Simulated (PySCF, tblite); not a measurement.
**C5H9B2NS2: geometry, infrared bands and NMR shifts**

Aim: predict the infrared bands and NMR shifts of C5H9B2NS2 (`C=CCNB1SBC=CS1`).

The runs use tblite 0.8.0 and PySCF 2.14.0, with density-fitted response routines of our own; the level of theory stands in each step. All values are computed, except where a source is named. Atoms are numbered from 0 throughout.

## 1. The starting structure

19 atoms, charge 0, multiplicity 1; geometry from: force field or distance geometry start.

Bonds of the start (Å): C0–C1 1.32, C1–C2 1.51, C2–N3 1.46, N3–B4 1.52, B4–S5 1.87, S5–B6 1.90, B6–C7 1.59, C7–C8 1.35, C8–S9 1.81, S9–B4 1.87, C0–H10 1.09, C0–H11 1.08, C1–H12 1.10, C2–H13 1.11, C2–H14 1.12, N3–H15 1.07, B6–H16 1.18, C7–H17 1.07, C8–H18 1.08.

## 2. Geometry optimisation with GFN2-xTB

What the job is given:

```
{"job": {"kind": "relax", "xc": "GFN2-xTB", "basis": "xTB"}, "charge": 0, "multiplicity": 1}
C     -3.411200     0.880800     0.614400
C     -2.824400    -0.270100     0.893100
C     -1.675300    -0.801500     0.073100
N     -0.533700     0.110800     0.161500
B      0.587200    -0.374100    -0.747100
S      1.377900     0.791700    -1.980300
B      2.729200     1.266200    -0.733900
C      3.294600     0.292100     0.391200
C      2.819700    -0.946700     0.666500
S      1.629400    -1.873900    -0.337700
H     -4.245600     1.234200     1.227000
H     -3.100500     1.481700    -0.227700
H     -3.174700    -0.857600     1.758600
H     -1.411200    -1.816400     0.431900
H     -2.033500    -0.870000    -0.984500
H     -0.165600     0.060900     1.160000
H      2.949000     2.417800    -0.582400
H      4.011200     0.712500     1.071400
H      3.167700    -1.429400     1.573300
```

Command:

```sh
$ OMP_NUM_THREADS=1 python probes_run.py task.json out
```

This one command runs all jobs of the session in turn.

Output:

```text
step      E/eV     max force
  0    -738.00287    2.543
  1    -738.27262    1.557
  2    -738.48713    1.283
  3    -738.56259    0.808
  4    -738.62145    0.597
  5    -738.65096    0.510
  6    -738.70649    0.474
  7    -738.73296    0.521
  8    -738.76274    0.493
  9    -738.78970    0.560
 10    -738.81567    0.459
 11    -738.83827    0.402
 12    -738.85892    0.341
 13    -738.87863    0.358
 14    -738.90057    0.455
 15    -738.92702    0.457
 16    -738.95822    0.479
 17    -738.99219    0.405
 18    -739.02794    0.455
 19    -739.06632    0.485
 20    -739.10765    0.690
 21    -739.12922    1.023
 22    -739.19989    1.013
 23    -739.24670    0.784
 24    -739.32969    0.825
 25    -739.39535    1.928
 26    -739.46253    0.880
 27    -739.53073    0.627
 28    -739.63776    0.752
 29    -739.70223    0.701
 30    -739.79234    0.649
 31    -739.85838    0.593
 32    -739.90099    1.057
 33    -739.94815    0.695
 34    -739.99363    0.471
 35    -740.03786    0.466
 36    -740.07604    0.514
 37    -740.10981    0.535
 38    -740.14520    0.578
 39    -740.18768    0.492
 40    -740.21380    0.726
 41    -740.25269    0.527
 42    -740.27696    0.397
 43    -740.30837    0.386
 44    -740.32294    0.491
 45    -740.34082    0.354
 46    -740.36748    0.318
 47    -740.37754    0.288
 48    -740.39801    0.252
 49    -740.40627    0.223
 50    -740.41692    0.265
 51    -740.42658    0.205
 52    -740.43505    0.245
 53    -740.44179    0.220
 54    -740.44691    0.147
 55    -740.45125    0.138
 56    -740.45409    0.112
 57    -740.45632    0.087
 58    -740.45779    0.086
 59    -740.45908    0.072
 60    -740.46035    0.072
 61    -740.46140    0.068
 62    -740.46214    0.063
 63    -740.46272    0.048
 64    -740.46324    0.054
 65    -740.46369    0.042
 66    -740.46409    0.039
 67    -740.46446    0.038
 68    -740.46478    0.040
 69    -740.46504    0.032
 70    -740.46525    0.028
 71    -740.46546    0.033
 72    -740.46570    0.042
 73    -740.46594    0.042
 74    -740.46615    0.039
 75    -740.46636    0.034
 76    -740.46660    0.037
 77    -740.46692    0.048
 78    -740.46732    0.045
 79    -740.46775    0.055
 80    -740.46819    0.065
 81    -740.46871    0.060
 82    -740.46937    0.068
 83    -740.47020    0.069
 84    -740.47126    0.070
 85    -740.47264    0.089
 86    -740.47452    0.106
 87    -740.47686    0.106
 88    -740.47952    0.113
 89    -740.47886    0.323
 90    -740.48331    0.103
 91    -740.48487    0.092
 92    -740.48517    0.314
 93    -740.48900    0.093
 94    -740.49019    0.088
 95    -740.49015    0.263
 96    -740.49249    0.088
 97    -740.49336    0.087
 98    -740.49650    0.185
 99    -740.49875    0.120
100    -740.50045    0.073
101    -740.50219    0.164
102    -740.50350    0.065
103    -740.50431    0.066
104    -740.50619    0.072
105    -740.50704    0.077
106    -740.50873    0.090
107    -740.51060    0.101
108    -740.51136    0.142
109    -740.51210    0.076
110    -740.51270    0.071
111    -740.51335    0.070
112    -740.51412    0.089
113    -740.51474    0.088
114    -740.51559    0.071
115    -740.51620    0.057
116    -740.51664    0.048
117    -740.51705    0.050
118    -740.51754    0.045
119    -740.51810    0.043
120    -740.51870    0.047
121    -740.51935    0.058
122    -740.52008    0.059
123    -740.52088    0.085
124    -740.52169    0.067
125    -740.52243    0.060
126    -740.52288    0.061
127    -740.52352    0.057
128    -740.52424    0.053
129    -740.52519    0.060
130    -740.52621    0.058
131    -740.52708    0.065
132    -740.52778    0.068
133    -740.52852    0.061
134    -740.52938    0.050
135    -740.53017    0.052
136    -740.53071    0.047
137    -740.53104    0.052
138    -740.53128    0.041
139    -740.53148    0.034
140    -740.53162    0.026
141    -740.53169    0.016
142    -740.53173    0.012
143    -740.53177    0.013
144    -740.53180    0.012
145    -740.53184    0.016
146    -740.53187    0.015
147    -740.53191    0.016
148    -740.53196    0.014
149    -740.53201    0.015
150    -740.53208    0.016
151    -740.53215    0.023
152    -740.53227    0.031
153    -740.53247    0.034
154    -740.53278    0.037
155    -740.53319    0.047
156    -740.53367    0.047
157    -740.53419    0.044
158    -740.53470    0.037
159    -740.53507    0.028
160    -740.53528    0.030
161    -740.53542    0.027
162    -740.53552    0.023
163    -740.53560    0.018
164    -740.53568    0.030
165    -740.53577    0.017
166    -740.53586    0.022
167    -740.53595    0.025
168    -740.53603    0.028
169    -740.53615    0.024
170    -740.53630    0.031
171    -740.53650    0.038
172    -740.53676    0.046
173    -740.53714    0.054
174    -740.53769    0.062
175    -740.53832    0.073
176    -740.53890    0.053
177    -740.53937    0.050
178    -740.53968    0.055
179    -740.54001    0.060
180    -740.54046    0.050
181    -740.54068    0.041
182    -740.54082    0.028
183    -740.54094    0.023
184    -740.54104    0.016
185    -740.54108    0.012
186    -740.54110    0.014
187    -740.54112    0.010
188    -740.54114    0.009
```

Relaxation path: (not every step is listed)

```csv
step,energy from step 0 (eV),largest force (eV/Å)
0,0.0000,2.5427
1,-0.2697,1.5566
2,-0.4843,1.2832
3,-0.5597,0.8078
4,-0.6186,0.5970
5,-0.6481,0.5105
6,-0.7036,0.4743
7,-0.7301,0.5211
8,-0.7599,0.4927
25,-1.3925,1.9280
42,-2.2741,0.3971
59,-2.4562,0.0722
76,-2.4637,0.0374
93,-2.4861,0.0927
110,-2.5098,0.0706
127,-2.5206,0.0569
144,-2.5289,0.0122
161,-2.5326,0.0270
178,-2.5368,0.0546
183,-2.5381,0.0235
184,-2.5382,0.0162
185,-2.5382,0.0116
186,-2.5382,0.0142
187,-2.5382,0.0104
188,-2.5383,0.0088
```

Close pairs (by a distance rule), those that changed most:

```csv
bond,before (Å),after (Å),change (Å)
N3–B4,1.522,1.389,-0.133
S5–B6,1.899,1.781,-0.118
C8–S9,1.812,1.739,-0.074
B6–C7,1.592,1.527,-0.065
N3–H15,1.065,1.010,-0.055
B4–S5,1.872,1.820,-0.052
B4–S9,1.872,1.827,-0.045
C1–H12,1.103,1.082,-0.022
```

The end geometry stands in the next job.

## 3. Infrared spectrum with GFN2-xTB

What the job is given:

```
{"job": {"kind": "ir", "xc": "GFN2-xTB", "basis": "xTB"}, "charge": 0, "multiplicity": 1}
C     -2.964044     0.764378     1.154438
C     -2.938516    -0.489440     0.745616
C     -1.893471    -1.088647    -0.153536
N     -0.947842    -0.123486    -0.669893
B      0.391892     0.043103    -0.344033
S      1.265159     1.430339    -1.134823
B      2.952240     1.357571    -0.569683
C      3.475205     0.302391     0.401988
C      2.808255    -0.707982     0.986737
S      1.134647    -1.149489     0.823595
H     -3.741213     1.132463     1.801338
H     -2.205699     1.473183     0.865967
H     -3.703759    -1.188869     1.054092
H     -1.342481    -1.851895     0.405891
H     -2.394130    -1.591282    -0.991919
H     -1.382358     0.540041    -1.295952
H      3.656360     2.189678    -0.995441
H      4.523702     0.359296     0.675754
H      3.296249    -1.392102     1.668161
```

Output:

```text
mode    cm-1     km/mol
  1      26.9      0.02
  2      50.3      1.23
  3      76.0      1.94
  4     102.1      0.06
  5     141.5      0.19
  6     176.6      0.45
  7     251.3      1.46
  8     291.7      1.25
  9     338.0      0.68
 10     353.7      2.12
 11     377.9      1.92
 12     424.1     26.20
 13     478.8      0.52
 14     550.6     11.79
 15     575.2     10.59
 16     630.1      5.08
 17     646.2     13.58
 18     668.8     76.07
 19     736.0     10.47
 20     754.0     54.28
 21     775.7     75.42
 22     831.9     30.90
 23     896.4     11.22
 24     925.8      0.56
 25     931.9      4.25
 26     958.7      0.43
 27     966.6      6.91
 28    1008.3      4.67
 29    1029.3     19.55
 30    1109.5     15.75
 31    1136.4    130.55
 32    1185.0     33.35
 33    1223.1     12.68
 34    1270.2     41.38
 35    1283.5     23.17
 36    1324.4     19.34
 37    1326.3      4.54
 38    1407.6      0.45
 39    1438.1    290.33
 40    1448.7     22.47
 41    1557.6    171.02
 42    1719.1     12.80
 43    2651.2    143.64
 44    2891.7     47.52
 45    2948.0     19.26
 46    3020.7     43.36
 47    3048.9     22.61
 48    3063.2     36.04
 49    3107.1     14.26
 50    3133.3     46.99
 51    3434.3     11.54
```

Hardware: 1 thread of Arm Neoverse N1, shared host.

The strongest bands and the atoms that carry them (share of the mass-weighted mode):

```csv
cm⁻¹,km/mol,atoms
669,76.1,"H15 63 %, N3 20 %"
754,54.3,"C8 41 %, B6 37 %"
776,75.4,"H18 28 %, H16 23 %, H17 19 %, B6 15 %"
1136,130.6,"B6 44 %, H16 25 %, H18 15 %"
1438,290.3,"N3 45 %, B4 21 %, H15 17 %"
1558,171.0,"C7 53 %, C8 42 %"
2651,143.6,H16 92 %
2892,47.5,H14 90 %
```

## 4. NMR shieldings: PBE0/pcSseg-1

Same as in step 3 but for these lines:

```diff
@@ -1,2 +1,2 @@
-{"job": {"kind": "ir", "xc": "GFN2-xTB", "basis": "xTB"}, "charge": 0, "multiplicity": 1}
+{"job": {"kind": "nmr", "xc": "PBE0", "basis": "pcSseg-1"}, "charge": 0, "multiplicity": 1}
 C     -2.964044     0.764378     1.154438
```

With the program's defaults for keys left out, this is: GIAO PBE0/pcSseg-1 NMR shielding, non-relativistic, gas phase.

Output:

```text
coarse grid: 17496 points
cycle   1  E = -1096.0383528948  dE =  1.482e+00  |g| = 4.583e-01  |ddm| = 4.113e+00
cycle   2  E = -1096.0054312216  dE =  3.292e-02  |g| = 5.866e-01  |ddm| = 9.313e-01
cycle   3  E = -1096.0920459219  dE = -8.661e-02  |g| = 1.283e-01  |ddm| = 6.019e-01
cycle   4  E = -1096.0963811645  dE = -4.335e-03  |g| = 3.801e-02  |ddm| = 1.545e-01
cycle   5  E = -1096.0967299003  dE = -3.487e-04  |g| = 1.274e-02  |ddm| = 4.147e-02
cycle   6  E = -1096.0967675595  dE = -3.766e-05  |g| = 3.999e-03  |ddm| = 1.429e-02
cycle   7  E = -1096.0967708620  dE = -3.302e-06  |g| = 9.138e-04  |ddm| = 3.311e-03
final grid: 161288 points
cycle   8  E = -1096.1563928310  dE = -3.947e-05  |g| = 1.124e-02  |ddm| = 3.512e-02
cycle   9  E = -1096.1563669689  dE =  2.586e-05  |g| = 1.486e-02  |ddm| = 2.422e-02
cycle  10  E = -1096.1564250107  dE = -5.804e-05  |g| = 1.439e-03  |ddm| = 1.517e-02
cycle  11  E = -1096.1564255555  dE = -5.448e-07  |g| = 3.359e-04  |ddm| = 1.628e-03
cycle  12  E = -1096.1564255812  dE = -2.568e-08  |g| = 1.458e-04  |ddm| = 4.265e-04
cycle  13  E = -1096.1564255867  dE = -5.514e-09  |g| = 4.003e-05  |ddm| = 1.579e-04
cycle  14  E = -1096.1564255871  dE = -4.102e-10  |g| = 1.251e-05  |ddm| = 4.797e-05
converged SCF energy = -1096.1564255871

GIAO shielding tensors (ppm)
atom      isotropic    diamagn.    paramagn.     s11        s22        s33       span
  0 C       67.079     255.735    -188.656    -47.763     71.028    177.971    225.734
  1 C       41.923     257.046    -215.123    -77.190     50.518    152.440    229.630
  2 C      136.861     244.428    -107.566    118.222    135.660    156.702     38.480
  3 N      152.048     326.071    -174.024     72.793    190.914    192.436    119.643
  4 B       64.584     198.186    -133.601     38.977     47.429    107.347     68.370
  5 S      476.176    1060.980    -584.804    228.669    412.837    787.022    558.353
  6 B       47.971     192.847    -144.876     -3.649     17.934    129.628    133.277
  7 C       57.284     255.189    -197.905    -64.698     45.480    191.070    255.768
  8 C       31.503     259.340    -227.837    -82.065     21.452    155.123    237.189
  9 S      459.135    1062.401    -603.267    235.591    492.642    649.172    413.582
 10 H       26.151      27.123      -0.973     24.047     25.196     29.209      5.162
 11 H       25.969      33.807      -7.837     23.289     24.293     30.326      7.037
 12 H       25.503      28.200      -2.697     23.991     25.278     27.240      3.250
 13 H       27.434      31.727      -4.293     21.503     30.207     30.593      9.090
 14 H       27.914      29.012      -1.098     22.462     26.842     34.438     11.976
 15 H       27.927      35.350      -7.423     20.728     29.210     33.844     13.115
 16 H       24.994      28.897      -3.903     22.471     24.094     28.416      5.945
 17 H       24.576      26.635      -2.059     22.932     22.951     27.844      4.912
 18 H       24.080      29.643      -5.563     20.092     23.427     28.722      8.630
```

Wall time 1.8 min (1 thread of Arm Neoverse N1, shared host); peak memory 1.1 GiB.

Shifts follow as δ = σ(reference) − σ, with reference shieldings (ppm) from runs at the same level and on the same kind of geometry: 1H TMS 31.72, 13C TMS 186.9, 15N NH3 267.7, 11B BF3·OEt2 100.1, 33S CS2 504. The references are single molecules in the gas phase, so shifts against H2O, NH3, PH3, H3PO4 or CFCl3 are not on the usual liquid scales and can be off by tens of ppm. Atoms listed in one row are averaged.

```csv
atoms,environment,σ (ppm),δ (ppm),δ scaled to CDCl3
C8,alkene CH,31.5,155.4,145.4
C1,alkene CH,41.9,145.0,139.6
C7,alkene CH,57.3,129.6,124.6
C0,terminal =CH2 carbon,67.1,119.8,115.1
C2,allylic sp3 CH2 bonded to N,136.9,50.1,46.9
H18,hydrogen on an alkene CH,24.08,7.64,7.30
H17,hydrogen on an alkene CH,24.58,7.14,6.84
H16,"hydrogen on a boron bonded to C, S, in a 6-membered ring",24.99,6.72,–
H12,hydrogen on an alkene CH,25.50,6.21,5.96
H11,hydrogen on a terminal =CH2 carbon,25.97,5.75,5.52
H10,hydrogen on a terminal =CH2 carbon,26.15,5.57,5.35
"H13, H14",hydrogen on an allylic sp3 CH2 bonded to N,27.67,4.04,3.92
H15,"hydrogen on a nitrogen bonded to C, B",27.93,3.79,–
N3,"nitrogen bonded to C, B, H",152.0,115.7,–
B6,"boron bonded to C, S, H, in a 6-membered ring",48.0,52.1,–
B4,"boron bonded to N, 2 S, in a 6-membered ring",64.6,35.5,–
S9,"sulfur bonded to C, B, in a 6-membered ring",459,45,–
S5,"sulfur bonded to 2 B, in a 6-membered ring",476,28,–
```

The scaled column applies a straight-line fit of computed shieldings to shifts measured in CDCl3, with any fitted terms for Cl, Br or S neighbours (root-mean-square error 0.16 ppm for H, 1.9 ppm for C).

The run also stored atomic charges by several schemes (e):

```csv
atoms,Mulliken,IAO,Hirshfeld,ESP fit
C0,-0.14,-0.32,-0.11,-0.51
C1,-0.29,-0.15,-0.04,-0.02
C2,0.03,-0.15,-0.01,0.05
N3,-0.53,-0.38,-0.17,-0.60
B4,0.45,-0.03,0.10,0.45
S5,-0.31,0.08,-0.06,-0.39
B6,0.28,-0.08,0.07,0.47
C7,-0.34,-0.31,-0.14,-0.56
C8,-0.19,-0.20,-0.03,0.08
S9,-0.12,0.14,0.01,-0.23
```

Mayer bond orders: C0–C1 2.00, C1–C2 1.02, C2–N3 0.97, N3–B4 1.26, B4–S5 1.06, S5–B6 1.17, B6–C7 1.08, C7–C8 1.76, C8–S9 1.15, S9–B4 0.99.

Ring of atoms B4, S5, B6, C7, C8, S9: NICS(0) -1.2, NICS(1) -3.0, NICS(1)zz -1.6 ppm (means of both faces).

The fields below are evaluated on a grid from the run's orbitals.

Frontier orbitals at PBE0/pcSseg-1, with the share of their density that lies nearest to each atom:

```csv
orbital,energy (eV),lies on
HOMO,-6.76,S9 30 %; C7 19 %; N3 18 %
LUMO,-1.75,B6 30 %; C8 25 %; S5 11 %
```

ELF in a plane through or near 6 of the atoms.

Ten even steps from ' ' (0.00) to '@' (1.00):
```
                                                        
                                                        
                                                        
          ::==..    ::==--..                            
        ##@@@@%%  ..**%%##++                            
      ..@@@@@@@@::==##%%%%++        ......              
        %%@@@@@@--##%%%%##--      --==--==--..          
        ..++##--  ######**::....  ::++++**++::          
            ++%%**--::==++--++++..  ::%%%%++::          
      ::##****##%%..  ::==--++++..  --####==..          
      %%@@@@==##++::..++%%**::..  --****==%%**..        
      %%@@@@##++%%++**++####..    --**--@@@@@@**        
      ..**==..++....@@::--**==  ::::..==@@@@@@%%        
            ..**##++##::::%%++  --::  ..%%@@@@--        
            ++@@@@==..##@@@@++    ..      ..            
            ++@@@@::  ++%%##--                          
              ----    ..--::                            
                                                        
                                                        
                                                        
```
The map spans 14.2 Å across and 9.7 Å up, centred on the molecule. Atoms in the plane (x, y in Å): C1 (3.0, -0.3), C7 (-3.5, -0.2), C8 (-2.7, -1.3), S9 (-1.0, -1.4), H12 (3.9, -1.0), H17 (-4.5, -0.4).

log10 of the density (e/Å³) in the same plane.

Values, 10 rows by 14 columns:
```
-4.0 -4.0 -4.0 -4.0 -4.0 -4.0 -4.0 -4.0 -4.0 -4.0 -4.0 -4.0 -4.0 -4.0
-4.0 -4.0 -3.3 -2.8 -2.8 -2.4 -2.5 -3.4 -4.0 -4.0 -4.0 -4.0 -4.0 -4.0
-4.0 -3.6 -2.0 -1.1 -1.5 -1.1 -1.3 -2.2 -2.9 -2.6 -2.7 -3.5 -4.0 -4.0
-4.0 -3.3 -1.5 -0.2 -0.5 -0.3 -0.6 -1.7 -1.6 -1.1 -1.4 -2.2 -3.7 -4.0
-4.0 -3.2 -1.6 -0.4 -0.1 -0.8 -0.6 -0.8 -1.0 -0.5 -0.3 -1.6 -3.1 -4.0
-4.0 -2.7 -0.5  0.3  0.1 -0.8 -0.3 -0.8 -1.1  0.0  0.2 -1.0 -2.8 -4.0
-4.0 -3.1 -1.4 -0.7  0.8  0.1  1.1 -0.8 -1.1 -0.9 -0.3 -1.0 -2.9 -4.0
-4.0 -4.0 -2.9 -1.3 -0.2 -0.8 -0.3 -1.2 -1.8 -2.1 -2.1 -2.5 -3.8 -4.0
-4.0 -4.0 -3.9 -2.5 -1.8 -2.2 -1.9 -2.4 -3.3 -3.7 -4.0 -4.0 -4.0 -4.0
-4.0 -4.0 -4.0 -4.0 -3.8 -4.0 -3.7 -4.0 -4.0 -4.0 -4.0 -4.0 -4.0 -4.0
```
The map spans 14.2 Å across and 9.7 Å up, centred on the molecule. Atoms in the plane (x, y in Å): C1 (3.0, -0.3), C7 (-3.5, -0.2), C8 (-2.7, -1.3), S9 (-1.0, -1.4), H12 (3.9, -1.0), H17 (-4.5, -0.4).

On the surface of density 0.002 e/bohr³ the electrostatic potential runs from -0.67 V near S5 to 1.54 V near H15.

## 5. Outcome

| quantity | value |
| --- | --- |
| strongest single infrared mode (GFN2-xTB) | 1438 cm⁻¹, 290 km/mol |
| zero-point energy (GFN2-xTB) | 86.8 kcal/mol |
| 13C shifts against TMS (PBE0/pcSseg-1) | 155.4, 145.0, 129.6, 119.8, 50.1 ppm |
| 1H shifts against TMS (PBE0/pcSseg-1, means over atoms taken as alike) | 7.64, 7.14, 6.72, 6.21, 5.75, 5.57, 4.04, 3.79 ppm |
| 15N shifts against NH3 (PBE0/pcSseg-1) | 115.7 ppm |
| 11B shifts against BF3·OEt2 (PBE0/pcSseg-1) | 52.1, 35.5 ppm |
| 33S shifts against CS2 (PBE0/pcSseg-1) | 45, 28 ppm |
| surface potential, least and greatest | -0.67 V and 1.54 V |

**Reading.** Over 188 steps the energy fell by 2.538 eV; of the close pairs, N3–B4 changed most, 1.522 to 1.389 Å. All 51 modes are real, so the xTB geometry is a minimum. The strongest single mode, at 1438 cm⁻¹, has its largest shares on N3, B4 and H15 (the list is cut at 3 atoms). GFN2-xTB is a fitted tight-binding method: band positions and strengths are rough. Its intensities can rank the bands wrongly. At PBE0/pcSseg-1: The largest span, 558 ppm, is at S5, where the paramagnetic term is -585 ppm. At PBE0/pcSseg-1, counted by nearest atom on the grid, the HOMO lies on S9 30 %; C7 19 %, the LUMO on B6 30 %; C8 25 %.
